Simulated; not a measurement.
**RaGe2 (AlB2 type): a single-point run**

Aim: a sound single-point run of RaGe2 (AlB2 type). The structure is shown as the input types it.

Program: an electronic-structure code. Level of theory: DFT PBE, scalar-relativistic, plane waves, PAW. These are calculated values, not measurements.

### 1 Starting point

The structure is hexagonal, space group P6/mmm (No. 191). Conventional cell: a = 4.597 Å, b = 4.597 Å, c = 5.066 Å, α = 90.00°, β = 90.00°, γ = 120.00°. Around Ra (site symmetry 6/mmm) lie 12 Ge at 3.67 Å. Around Ge (site symmetry -6m2) lie 3 Ge at 2.65 Å.

Coordinates:

```cif
data_structure
_symmetry_space_group_name_H-M 'P 1'
_symmetry_Int_Tables_number 1
_cell_length_a 4.5973
_cell_length_b 4.5973
_cell_length_c 5.0665
_cell_angle_alpha 90.000
_cell_angle_beta 90.000
_cell_angle_gamma 120.000
_cell_volume 92.73
loop_
_atom_site_label
_atom_site_type_symbol
_atom_site_fract_x
_atom_site_fract_y
_atom_site_fract_z
_atom_site_occupancy
Ra1 Ra 0.00000 0.00000 0.00000 1
Ge1 Ge 0.33333 0.66667 0.50000 1
Ge2 Ge 0.66667 0.33333 0.50000 1
```

### 2 The run

File input.yaml:

```yaml
crystal:
  lattice:
    - [4.597286839771, 0.0, 0.0]
    - [-2.298643419885, 3.981367191725, 0.0]
    - [0.0, 0.0, 5.0664997158]
  atoms:
    - { symbol: Ra, position: [0.0, 0.0, 0.0] }
    - { symbol: Ge, position: [0.3333333333333, 0.6666666666667, 0.5] }
    - { symbol: Ge, position: [0.6666666666667, 0.3333333333333, 0.5] }
basis:
  ecutwfc: 600
  ecutrho_ratio: 0
kpoints:
  mp_grid: { grid: [8, 8, 8] }
hamiltonian:
  xc: pbe
scf:
  occupations: { method: gaussian, width: 0.05 }
  max_iter: 60
output:
  forces: true
  stress: true
```

Run with:

```sh
dft run input.yaml --threads 2 --pin off --max-ram 3072MiB --backend cpu --events-out ev --progress --plain --runs-dir out
```

What happens when this is run?

The program refused the input before any cycle. The line that matters: «invalid value for `basis.ecutrho_ratio`: must be in [1, 1024]; got 0»

Look at the input: basis.ecutrho_ratio is 0. The number typed is not permitted for that setting.

Fix: set basis.ecutrho_ratio to 5.

Timing: the run behind this (3 atoms in its input) lasted 0.05 s of wall time on 2 threads of Intel Xeon 6975P-C (Granite Rapids), with a peak memory of 0.091 GiB. The host was shared, and the program was a development build.
